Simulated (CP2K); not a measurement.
# PM6 run of C3H10Ge (GeHMe3)

Aim: the energy difference between two shapes of C3H10Ge (GeHMe3) at PM6, from 2 runs. 

The calculation is run with CP2K 2026.2.

1 further run of the same task is left out (set aside as unsound or not needed).

## Step 1: The system as given

C3H10Ge has 14 atoms, charge 0, and is taken as a singlet. As SMILES, `[H][Ge]([CH3])([CH3])[CH3]`. Geometry: a GFN2-xTB relaxation, a rough one for these elements and not checked as a minimum.

Bond lengths: Ge1–C3 1.978 Å, Ge1–C7 1.978 Å, Ge1–C11 1.978 Å, Ge1–H2 1.518 Å, C3–H4 1.086 Å, C3–H5 1.087 Å, C3–H6 1.086 Å, C7–H8 1.086 Å, C7–H9 1.087 Å, C7–H10 1.086 Å, C11–H12 1.086 Å, C11–H13 1.087 Å, C11–H14 1.087 Å. Some angles: C3–Ge1–C7 110.2°, C3–Ge1–C11 110.3°, C7–Ge1–C11 110.4°, Ge1–C3–H4 111.2°, Ge1–C3–H5 110.1°, Ge1–C3–H6 111.2°, H2–Ge1–C3 108.7°, H2–Ge1–C7 108.7°, H2–Ge1–C11 108.6°, Ge1–C7–H8 111.1°.

## Step 2: Energy and gradient at PM6

File gas.inp:

```
&GLOBAL
  PROJECT_NAME gas
  RUN_TYPE ENERGY_FORCE
  PRINT_LEVEL MEDIUM
&END GLOBAL
&FORCE_EVAL
  METHOD QUICKSTEP
  &DFT
    CHARGE 0
    MULTIPLICITY 1
    &QS
      METHOD PM6
      EPS_DEFAULT 1.0E-10
      &SE
        &COULOMB
          CUTOFF [angstrom] 50
          RC_RANGE [angstrom] 0
        &END COULOMB
        &EXCHANGE
          CUTOFF [angstrom] 50
          RC_RANGE [angstrom] 0
        &END EXCHANGE
      &END SE
    &END QS
    # isolated system
    &POISSON
      PERIODIC NONE
      POISSON_SOLVER ANALYTIC
    &END POISSON
    # SCF settings
    &SCF
      SCF_GUESS ATOMIC
      EPS_SCF 1.0E-07
      MAX_SCF 150
      &DIAGONALIZATION
        ALGORITHM STANDARD
      &END DIAGONALIZATION
      &MIXING
        METHOD DIRECT_P_MIXING
        ALPHA 0.4
      &END MIXING
    &END SCF
    # extra output
    &PRINT
      &MOMENTS
        PERIODIC F
        REFERENCE COM
        MAX_MOMENT 1
      &END MOMENTS
      &MO ON
        ENERGIES T
        OCCUPATION_NUMBERS T
        NDIGITS 6
        &EACH
          QS_SCF 0
        &END EACH
        ADD_LAST NUMERIC
      &END MO
      &HIRSHFELD OFF
      &END HIRSHFELD
    &END PRINT
  &END DFT
  # structure
  &SUBSYS
    # vacuum box
    &CELL
      ABC [angstrom] 16.4 17 15.2
      PERIODIC NONE
    &END CELL
    &COORD
      Ge     0.002600     0.002560     0.516150
      H      0.011370     0.009690     2.033950
      C      1.872920     0.007150    -0.128240
      H      2.419710     0.860940     0.260610
      H      1.894410     0.059200    -1.213930
      H      2.395120    -0.895220     0.176040
      C     -0.943620     1.619500    -0.118570
      H     -1.973880     1.630390     0.225260
      H     -0.950600     1.647260    -1.205080
      H     -0.459060     2.523410     0.238760
      C     -0.930920    -1.628100    -0.102420
      H     -1.967320    -1.633190     0.223600
      H     -0.452080    -2.524580     0.282000
      H     -0.918640    -1.679010    -1.188130
    &END COORD
    &TOPOLOGY
      &CENTER_COORDINATES
      &END CENTER_COORDINATES
    &END TOPOLOGY
  &END SUBSYS
  &PRINT
    &FORCES ON
    &END FORCES
  &END PRINT
&END FORCE_EVAL
```

Launch:

```bash
$ OMP_NUM_THREADS=1 cp2k.psmp -i gas.inp -o gas.out
```

What it wrote:

```text
CP2K| version string:                                       CP2K version 2026.2
[...]
 GLOBAL| Method name                                                        CP2K
[...]
 GLOBAL| Run type                                                   ENERGY_FORCE
[...]
                             - Atoms:                                         14
[...]
                             - Spherical basis functions:                     26
[...]
 Number of electrons:                                                         26
[...]
     1 P_Mix/Diag. 0.40E+00    0.0     0.84297012       -13.9069331572 -1.39E+01
[...]
    17 DIIS/Diag.  0.86E-07    0.0     0.00000005       -21.4570468498  6.39E-14
  *** SCF run converged in    17 steps ***
  Core-core repulsion energy [eV]:                           1613.04639063423724
  Core Hamiltonian energy [eV]:                              -923.11796050999430
  Two-electron integral energy [eV]:                        -2547.60873676394431
  Electronic energy [eV]:                                   -2196.92232889196657
  Total energy [eV]:                                         -583.87593825772910
  Atomic reference energy [eV]:                               583.45304338166738
  Heat of formation [kcal/mol]:                                -9.75218828995023
[...]
 SE_DIPOLE| Moment [Debye]          0.00192620       0.00019481      -0.13860994
 SE_DIPOLE| Derivative [a.u.]       0.00000000       0.00000000       0.00000000
 ENERGY| Total FORCE_EVAL ( QS ) energy [hartree]            -21.457046849789357
 FORCES| Atomic forces [hartree/bohr]
 FORCES|   Atom     x               y               z               |f|
 FORCES|      1  8.65448435E-05 -1.19669473E-04 -1.38334712E-03   1.39120813E-03
 FORCES|      2 -9.45092740E-06 -9.84186082E-06 -2.62345543E-03   2.62349092E-03
 FORCES|      3 -1.53813925E-02 -1.85454339E-05  2.40558152E-03   1.55683782E-02
 FORCES|      4  9.88306834E-04  2.17752142E-03  9.18119346E-04   2.56150211E-03
 FORCES|      5  1.09999918E-03  7.96722610E-05 -2.59540597E-03   2.82001383E-03
 FORCES|      6  8.75337472E-04 -2.23299454E-03  6.87414109E-04   2.49499869E-03
 FORCES|      7  7.63186074E-03 -1.33139744E-02  2.50483626E-03   1.55493221E-02
 FORCES|      8 -2.32943493E-03 -2.76575307E-04  7.42594525E-04   2.46052995E-03
 FORCES|      9 -5.35820398E-04  9.74728820E-04 -2.69978602E-03   2.91993910E-03
 FORCES|     10  1.42146651E-03  1.87547696E-03  7.84586014E-04   2.48063622E-03
 FORCES|     11  7.54339808E-03  1.31206188E-02  2.47053473E-03   1.53348307E-02
 FORCES|     12 -2.19314003E-03  3.03705079E-04  6.31758845E-04   2.30243767E-03
 FORCES|     13  1.29209048E-03 -1.60492134E-03  7.76325574E-04   2.20180646E-03
[...]
```

Wall time 1 s (1 thread of Intel Xeon 6975P-C (Granite Rapids), shared host); peak memory 0.19 GiB.

## Step 3: The distorted shape at the same level

File gas.inp:

```
&GLOBAL
  PROJECT_NAME gas
  RUN_TYPE ENERGY_FORCE
  PRINT_LEVEL MEDIUM
&END GLOBAL

&FORCE_EVAL
  METHOD QUICKSTEP
  &DFT
    CHARGE 0
    MULTIPLICITY 1
    &QS
      METHOD PM6
      EPS_DEFAULT 1.0E-10
      &SE
        &COULOMB
          CUTOFF [angstrom] 50
          RC_RANGE [angstrom] 0
        &END COULOMB
        &EXCHANGE
          CUTOFF [angstrom] 50
          RC_RANGE [angstrom] 0
        &END EXCHANGE
      &END SE
    &END QS
    &POISSON
      PERIODIC NONE
      POISSON_SOLVER ANALYTIC
    &END POISSON
    &SCF
      SCF_GUESS ATOMIC
      EPS_SCF 1.0E-07
      MAX_SCF 150
      &DIAGONALIZATION
        ALGORITHM STANDARD
      &END DIAGONALIZATION
      &MIXING
        METHOD DIRECT_P_MIXING
        ALPHA 0.4
      &END MIXING
    &END SCF
    &PRINT
      &MOMENTS
        PERIODIC F
        REFERENCE COM
        MAX_MOMENT 1
      &END MOMENTS
      &MO ON
        ENERGIES T
        OCCUPATION_NUMBERS T
        NDIGITS 6
        &EACH
          QS_SCF 0
        &END EACH
        ADD_LAST NUMERIC
      &END MO
      &HIRSHFELD OFF
      &END HIRSHFELD
    &END PRINT
  &END DFT
  &SUBSYS
    &CELL
      ABC [angstrom] 16.4 17.1 15.3
      PERIODIC NONE
    &END CELL
    &COORD
      Ge     0.033632    -0.001156     0.560773
      H      0.022259     0.027905     2.031503
      C      1.869000    -0.024944    -0.130746
      H      2.440761     0.862403     0.268158
      H      1.911449     0.064019    -1.228888
      H      2.421844    -0.893689     0.190364
      C     -0.940640     1.642578    -0.132319
      H     -1.946536     1.658177     0.244150
      H     -0.991060     1.631550    -1.235633
      H     -0.455584     2.507260     0.216375
      C     -0.928385    -1.610943    -0.105930
      H     -1.976164    -1.620908     0.203549
      H     -0.457877    -2.545079     0.312443
      H     -0.914517    -1.703650    -1.180923
    &END COORD
    &TOPOLOGY
      &CENTER_COORDINATES
      &END CENTER_COORDINATES
    &END TOPOLOGY
  &END SUBSYS
  &PRINT
    &FORCES ON
    &END FORCES
  &END PRINT
&END FORCE_EVAL
```

Launch:

```bash
$ OMP_NUM_THREADS=1 cp2k.psmp gas.inp > gas.out
```

What it wrote:

```text
CP2K| version string:                                       CP2K version 2026.2
[...]
 GLOBAL| Method name                                                        CP2K
[...]
 GLOBAL| Run type                                                   ENERGY_FORCE
[...]
                             - Atoms:                                         14
[...]
                             - Spherical basis functions:                     26
[...]
 Number of electrons:                                                         26
[...]
     1 P_Mix/Diag. 0.40E+00    0.0     0.84223984       -13.9345892657 -1.39E+01
[...]
    17 DIIS/Diag.  0.12E-06    0.0     0.00000008       -21.4522739263  1.42E-14
  *** SCF run converged in    17 steps ***
  Core-core repulsion energy [eV]:                           1607.50304518465964
  Core Hamiltonian energy [eV]:                              -921.99666546440199
  Two-electron integral energy [eV]:                        -2538.50488024868673
  Electronic energy [eV]:                                   -2191.24910558874535
  Total energy [eV]:                                         -583.74606040408571
  Atomic reference energy [eV]:                               583.45304338166738
  Heat of formation [kcal/mol]:                                -6.75713359640657
[...]
 SE_DIPOLE| Moment [Debye]         -0.17735223       0.10244321      -0.32719640
 SE_DIPOLE| Derivative [a.u.]       0.00000000       0.00000000       0.00000000
 ENERGY| Total FORCE_EVAL ( QS ) energy [hartree]            -21.452273926283233
 FORCES| Atomic forces [hartree/bohr]
 FORCES|   Atom     x               y               z               |f|
 FORCES|      1 -1.23833141E-02  3.14703157E-03 -3.22472848E-02   3.46862747E-02
 FORCES|      2  1.74551133E-05  1.24296484E-04  1.40597722E-02   1.40603324E-02
 FORCES|      3 -3.93617250E-04  2.23992932E-02  4.07631285E-03   2.27705863E-02
 FORCES|      4 -8.34216883E-03 -1.13795599E-02 -5.77285385E-03   1.52450650E-02
 FORCES|      5 -1.38798917E-03 -3.06092149E-03  6.04299297E-03   6.91473198E-03
 FORCES|      6  7.35370632E-04 -6.07800413E-03 -8.11457410E-04   6.17586976E-03
 FORCES|      7  8.94372325E-03 -3.51446821E-02 -4.19652358E-03   3.65068442E-02
 FORCES|      8 -8.09178628E-03 -1.43213688E-03  1.91568579E-03   8.43788323E-03
 FORCES|      9  2.02863614E-03  6.65575436E-04  7.84270313E-03   8.12812080E-03
 FORCES|     10  9.95937981E-03  1.63664157E-02  2.82706599E-03   1.93659782E-02
 FORCES|     11  1.13275755E-02 -3.32606884E-03  1.65276455E-02   2.03110749E-02
 FORCES|     12  1.53957688E-03  1.94318022E-03  4.65547518E-04   2.52249496E-03
 FORCES|     13 -5.82642576E-03  1.39119596E-02 -5.97352213E-03   1.62226022E-02
[...]
```

It took 0.97 s on 1 thread of Intel Xeon 6975P-C (Granite Rapids), shared host; peak memory 0.19 GiB.

## Step 4: Results

At PM6:

| quantity | value |
| --- | --- |
| first shape: total energy | -21.45705 Eh |
| first shape: dipole moment | 0.14 D |
| first shape: HOMO energy | -10.44 eV |
| first shape: heat of formation at this unrelaxed shape | -9.8 kcal/mol |
| first shape: largest force on an atom | 0.801 eV/Å |
| distorted shape: total energy | -21.45227 Eh |
| distorted shape: dipole moment | 0.39 D |
| distorted shape: HOMO energy | -10.23 eV |
| distorted shape: heat of formation at this unrelaxed shape | -6.8 kcal/mol |
| distorted shape: largest force on an atom | 1.877 eV/Å |
| energy change with the atoms displaced | 0.130 eV |

In words: With the atoms displaced the energy rises by 0.13 eV (12.5 kJ/mol). The first shape isn't relaxed at this level, so the change isn't measured from a minimum. The largest force (first shape) is 0.80 eV/Å: the shape isn't a stationary point for this species at this level.
